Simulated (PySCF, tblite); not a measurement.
**BrClH₆Si₄: geometry, infrared bands and NMR shifts**

What infrared bands and NMR shifts should BrClH₆Si₄ (`Cl[Si@@H]1[SiH2][SiH2][Si@H]1Br`) show?

The runs use tblite 0.8.0 and PySCF 2.14.0, with density-fitted response routines of our own; the level of theory stands in each step. All values are computed, except where a source is named. Atoms count from 0, in the outputs and in this text.

## (1) The molecule as given

12 atoms, charge 0, multiplicity 1; geometry from: force field or distance geometry start.

Bonds of the start (Å): Cl0–Si1 2.09, Si1–Si2 2.24, Si2–Si3 2.24, Si3–Si4 2.24, Si4–Br5 2.25, Si4–Si1 2.24, Si1–H6 1.45, Si2–H7 1.47, Si2–H8 1.46, Si3–H9 1.44, Si3–H10 1.48, Si4–H11 1.45.

## (2) Relaxing the molecule with GFN2-xTB

Job settings and geometry (Å):

```
{"job": {"kind": "relax", "xc": "GFN2-xTB", "basis": "xTB"}, "charge": 0, "multiplicity": 1}
Cl    -1.144000    -0.943100     2.550400
Si    -1.357600     0.106500     0.755300
Si    -0.532100    -1.152400    -0.908200
Si     1.478500    -0.397900    -0.276800
Si     0.414100     1.442700     0.438200
Br     0.114700     2.871700    -1.274700
H     -2.638400     0.736400     0.505800
H     -0.941900    -0.632100    -2.222400
H     -0.701800    -2.589500    -0.709600
H      2.393200    -0.203100    -1.377100
H      1.982900    -1.248900     0.822200
H      0.933600     2.009000     1.670800
```

The run is started by

```sh
OMP_NUM_THREADS=1 python probes_run.py task.json out
```

This one command runs all jobs of the session in turn.

What it wrote:

```text
step      E/eV     max force
  0    -506.32222    2.262
  1    -506.52528    0.926
  2    -506.64198    0.960
  3    -506.78027    0.941
  4    -506.92271    1.294
  5    -507.02851    1.111
  6    -507.09836    0.647
  7    -507.15776    0.509
  8    -507.19682    0.449
  9    -507.22486    0.571
 10    -507.24793    0.449
 11    -507.25790    0.256
 12    -507.26384    0.224
 13    -507.26879    0.262
 14    -507.27477    0.318
 15    -507.28066    0.269
 16    -507.28477    0.174
 17    -507.28692    0.106
 18    -507.28771    0.054
 19    -507.28803    0.054
 20    -507.28845    0.063
 21    -507.28904    0.072
 22    -507.28978    0.086
 23    -507.29062    0.115
 24    -507.29179    0.152
 25    -507.29369    0.186
 26    -507.29649    0.181
 27    -507.29932    0.147
 28    -507.30101    0.087
 29    -507.30189    0.092
 30    -507.30293    0.108
 31    -507.30496    0.162
 32    -507.30826    0.212
 33    -507.31203    0.244
 34    -507.31481    0.198
 35    -507.31666    0.122
 36    -507.31784    0.130
 37    -507.31921    0.116
 38    -507.32068    0.106
 39    -507.32212    0.111
 40    -507.32364    0.114
 41    -507.32515    0.149
 42    -507.32621    0.076
 43    -507.32675    0.061
 44    -507.32698    0.052
 45    -507.32728    0.044
 46    -507.32766    0.068
 47    -507.32809    0.077
 48    -507.32853    0.072
 49    -507.32898    0.061
 50    -507.32944    0.059
 51    -507.32984    0.050
 52    -507.33021    0.044
 53    -507.33064    0.048
 54    -507.33114    0.051
 55    -507.33156    0.053
 56    -507.33181    0.039
 57    -507.33195    0.023
 58    -507.33205    0.029
 59    -507.33218    0.032
 60    -507.33229    0.021
 61    -507.33236    0.018
 62    -507.33241    0.018
 63    -507.33247    0.019
 64    -507.33255    0.028
 65    -507.33267    0.038
 66    -507.33279    0.033
 67    -507.33287    0.028
 68    -507.33291    0.019
 69    -507.33293    0.010
 70    -507.33295    0.011
 71    -507.33295    0.007
```

Along the way: (not every step is listed)

| step | energy from step 0 (eV) | largest force (eV/Å) |
| --- | --- | --- |
| 0 | 0.0000 | 2.2622 |
| 1 | -0.2031 | 0.9255 |
| 2 | -0.3198 | 0.9603 |
| 3 | -0.4580 | 0.9406 |
| 4 | -0.6005 | 1.2935 |
| 5 | -0.7063 | 1.1109 |
| 6 | -0.7761 | 0.6469 |
| 7 | -0.8355 | 0.5095 |
| 8 | -0.8746 | 0.4486 |
| 13 | -0.9466 | 0.2621 |
| 18 | -0.9655 | 0.0541 |
| 23 | -0.9684 | 0.1145 |
| 28 | -0.9788 | 0.0872 |
| 33 | -0.9898 | 0.2437 |
| 38 | -0.9985 | 0.1060 |
| 43 | -1.0045 | 0.0610 |
| 48 | -1.0063 | 0.0719 |
| 53 | -1.0084 | 0.0484 |
| 58 | -1.0098 | 0.0294 |
| 63 | -1.0102 | 0.0187 |
| 66 | -1.0106 | 0.0330 |
| 67 | -1.0106 | 0.0281 |
| 68 | -1.0107 | 0.0192 |
| 69 | -1.0107 | 0.0102 |
| 70 | -1.0107 | 0.0110 |
| 71 | -1.0107 | 0.0066 |

Close pairs (by a distance rule), those that changed most:

| bond | before (Å) | after (Å) | change (Å) |
| --- | --- | --- | --- |
| Si3–Si4 | 2.243 | 2.379 | +0.136 |
| Si1–Si2 | 2.244 | 2.376 | +0.133 |
| Si2–Si3 | 2.238 | 2.370 | +0.132 |
| Si1–Si4 | 2.242 | 2.369 | +0.128 |
| Cl0–Si1 | 2.090 | 2.063 | -0.027 |
| Si4–Br5 | 2.251 | 2.276 | +0.025 |
| Si3–H9 | 1.444 | 1.466 | +0.022 |
| Si1–H6 | 1.449 | 1.465 | +0.016 |

The final coordinates are the input of the step that follows.

## (3) Infrared spectrum with GFN2-xTB

Job settings and geometry (Å):

```
{"job": {"kind": "ir", "xc": "GFN2-xTB", "basis": "xTB"}, "charge": 0, "multiplicity": 1}
Cl    -1.838092    -0.648433     2.485476
Si    -1.535969     0.198158     0.628297
Si    -0.544297    -1.391894    -0.832660
Si     1.579119    -0.391019    -0.505668
Si     0.521061     1.372560     0.689651
Br     0.361946     3.171451    -0.695451
H     -2.804756     0.881293     0.362117
H     -1.048732    -1.322230    -2.208735
H     -0.654991    -2.809184    -0.470499
H      2.369816     0.010381    -1.673084
H      2.530566    -1.133257     0.331852
H      1.065527     2.061489     1.862677
```

What it wrote:

```text
mode    cm-1     km/mol
  1      34.4      2.41
  2      55.9      6.13
  3      82.5      4.51
  4     101.3      2.86
  5     126.1      1.48
  6     236.8      0.95
  7     285.3     22.41
  8     305.9      2.61
  9     330.3      5.28
 10     353.7      1.46
 11     362.3      3.27
 12     363.1      3.57
 13     379.5     15.52
 14     409.1     45.82
 15     441.0      8.89
 16     463.8     13.52
 17     479.3     52.66
 18     516.0     68.82
 19     573.5    526.21
 20     596.0    452.72
 21     622.2    116.45
 22     676.2    163.81
 23     800.3    245.19
 24     824.3    229.73
 25    2182.0    166.63
 26    2184.3     31.75
 27    2201.5    276.91
 28    2205.8    398.62
 29    2209.3    220.62
 30    2221.1    317.74
```

Which atoms move in the most intense modes:

| cm⁻¹ | km/mol | atoms |
| --- | --- | --- |
| 574 | 526.2 | H6 17 %, H9 16 %, H11 15 %, H10 14 % |
| 596 | 452.7 | H10 23 %, H7 22 %, H9 18 %, H8 17 % |
| 800 | 245.2 | H8 27 %, H7 27 %, H9 21 %, H10 21 % |
| 824 | 229.7 | H9 27 %, H10 26 %, H8 21 %, H7 20 % |
| 2202 | 276.9 | H11 41 %, H8 32 %, H7 15 % |
| 2206 | 398.6 | H11 51 %, H8 17 %, H10 12 % |
| 2209 | 220.6 | H7 61 %, H8 31 % |
| 2221 | 317.7 | H9 82 % |

## (4) Shielding tensors: PBE0/pcSseg-1

Settings changed since step 3:

```diff
@@ -1,2 +1,2 @@
-{"job": {"kind": "ir", "xc": "GFN2-xTB", "basis": "xTB"}, "charge": 0, "multiplicity": 1}
+{"job": {"kind": "nmr", "xc": "PBE0", "basis": "pcSseg-1"}, "charge": 0, "multiplicity": 1}
 Cl    -1.838092    -0.648433     2.485476
```

Method: GIAO PBE0/pcSseg-1 NMR shielding, non-relativistic, gas phase.

What it wrote:

```text
coarse grid: 54128 points
cycle   1  E = -4194.7146231497  dE = -9.129e-01  |g| = 7.249e-01  |ddm| = 3.523e+00
cycle   2  E = -4194.7059304504  dE =  8.693e-03  |g| = 4.542e-01  |ddm| = 1.081e+00
cycle   3  E = -4194.7402802846  dE = -3.435e-02  |g| = 1.781e-01  |ddm| = 9.197e-01
cycle   4  E = -4194.7499863116  dE = -9.706e-03  |g| = 3.409e-02  |ddm| = 3.124e-01
cycle   5  E = -4194.7501478359  dE = -1.615e-04  |g| = 5.883e-03  |ddm| = 4.331e-02
cycle   6  E = -4194.7501554032  dE = -7.567e-06  |g| = 1.423e-03  |ddm| = 1.239e-02
final grid: 104760 points
cycle   7  E = -4194.7502176946  dE =  2.728e-07  |g| = 1.840e-03  |ddm| = 6.579e-03
cycle   8  E = -4194.7502171207  dE =  5.739e-07  |g| = 2.419e-03  |ddm| = 7.671e-03
cycle   9  E = -4194.7502186930  dE = -1.572e-06  |g| = 1.050e-04  |ddm| = 4.060e-03
cycle  10  E = -4194.7502186960  dE = -2.929e-09  |g| = 2.582e-05  |ddm| = 2.267e-04
cycle  11  E = -4194.7502186962  dE = -1.992e-10  |g| = 2.340e-06  |ddm| = 4.662e-05
converged SCF energy = -4194.7502186962

GIAO shielding tensors (ppm)
atom      isotropic    diamagn.    paramagn.     s11        s22        s33       span
  0 Cl    1030.787    1148.090    -117.304    954.349   1059.420   1078.591    124.242
  1 Si     330.515     877.537    -547.022    284.103    339.572    367.869     83.766
  2 Si     434.640     879.418    -444.777    387.194    427.873    488.854    101.660
  3 Si     430.297     879.411    -449.115    386.592    419.474    484.823     98.231
  4 Si     338.778     877.548    -538.770    282.730    340.246    393.358    110.628
  5 Br    2818.718    3124.610    -305.891   2719.525   2837.859   2898.771    179.246
  6 H       25.415      28.108      -2.693     21.499     24.953     29.792      8.294
  7 H       27.322      28.651      -1.329     24.406     24.665     32.894      8.488
  8 H       27.473      28.431      -0.957     23.933     25.065     33.421      9.488
  9 H       27.495      28.477      -0.981     23.694     25.704     33.088      9.394
 10 H       27.243      28.661      -1.418     24.261     24.470     32.998      8.737
 11 H       25.208      28.062      -2.854     20.449     24.618     30.556     10.108
```

Wall time 60 s (1 thread of Arm Neoverse N1, shared host); peak memory 0.82 GiB.

The references, computed at this level on geometries of the same kind, shield at (ppm): 1H TMS 31.72, 29Si TMS 349.2, 35Cl HCl 950, 79Br HBr 2622. Their shielding less the atom's gives the shift. The references are single molecules in the gas phase.

| atoms | environment | σ (ppm) | δ (ppm) |
| --- | --- | --- | --- |
| H11 | hydrogen on a silicon bonded to Br, 2 Si, in a 4-membered ring | 25.21 | 6.51 |
| H6 | hydrogen on a silicon bonded to Cl, 2 Si, in a 4-membered ring | 25.41 | 6.30 |
| H10 | hydrogen on a silicon bonded to 2 Si, in a 4-membered ring | 27.24 | 4.47 |
| H7 | hydrogen on a silicon bonded to 2 Si, in a 4-membered ring | 27.32 | 4.40 |
| H8 | hydrogen on a silicon bonded to 2 Si, in a 4-membered ring | 27.47 | 4.24 |
| H9 | hydrogen on a silicon bonded to 2 Si, in a 4-membered ring | 27.50 | 4.22 |
| Cl0 | chlorine bonded to Si | 1031 | -81 |
| Si1 | silicon bonded to Cl, 2 Si, H, in a 4-membered ring | 330.5 | 18.6 |
| Si4 | silicon bonded to Br, 2 Si, H, in a 4-membered ring | 338.8 | 10.4 |
| Si3 | silicon bonded to 2 Si, 2 H, in a 4-membered ring | 430.3 | -81.1 |
| Si2 | silicon bonded to 2 Si, 2 H, in a 4-membered ring | 434.6 | -85.5 |
| Br5 | bromine bonded to Si | 2819 | -197 |

Charges from the same density, by scheme (e):

| atoms | Mulliken | IAO | Hirshfeld | ESP fit |
| --- | --- | --- | --- | --- |
| Cl0 | -0.31 | -0.32 | -0.14 | -0.17 |
| Si1 | 0.26 | 0.39 | 0.19 | 0.19 |
| Si2 | 0.06 | 0.16 | 0.15 | 0.06 |
| Si3 | 0.08 | 0.16 | 0.15 | 0.15 |
| Si4 | 0.26 | 0.29 | 0.17 | 0.04 |
| Br5 | -0.36 | -0.27 | -0.14 | -0.16 |

Mayer bond orders: Cl0–Si1 0.90, Si1–Si2 0.83, Si2–Si3 0.85, Si3–Si4 0.83, Si4–Br5 0.86, Si4–Si1 0.81.

Ring of atoms Si1, Si2, Si3, Si4: NICS(0) 1.9, NICS(1) -0.7, NICS(1)zz 4.6 ppm (means of both faces).

## (5) Summary of results

```
                                 quantity                                   value
strongest single infrared mode (GFN2-xTB)                    574 cm⁻¹, 526 km/mol
             zero-point energy (GFN2-xTB)                           32.3 kcal/mol
    1H shifts against TMS (PBE0/pcSseg-1)  6.51, 6.30, 4.47, 4.40, 4.24, 4.22 ppm
  35Cl shifts against HCl (PBE0/pcSseg-1)                                 -81 ppm
  29Si shifts against TMS (PBE0/pcSseg-1)            18.6, 10.4, -81.1, -85.5 ppm
  79Br shifts against HBr (PBE0/pcSseg-1)                                -197 ppm
```

In words: Over 71 steps the energy fell by 1.011 eV; of the close pairs, Si3–Si4 changed most, 2.243 to 2.379 Å. All 30 modes are real, so the xTB geometry is a minimum. The strongest single mode, at 574 cm⁻¹, has its largest shares on H6, H9, H11 and H10 (the list is cut at 4 atoms). GFN2-xTB is a fitted tight-binding method: band positions and strengths are rough. Its intensities can rank the bands wrongly. At PBE0/pcSseg-1: The largest span, 179 ppm, is at Br5, where the paramagnetic term is -306 ppm. Spin-orbit coupling is left out, which matters for shieldings and couplings at and beside the heavy atoms.
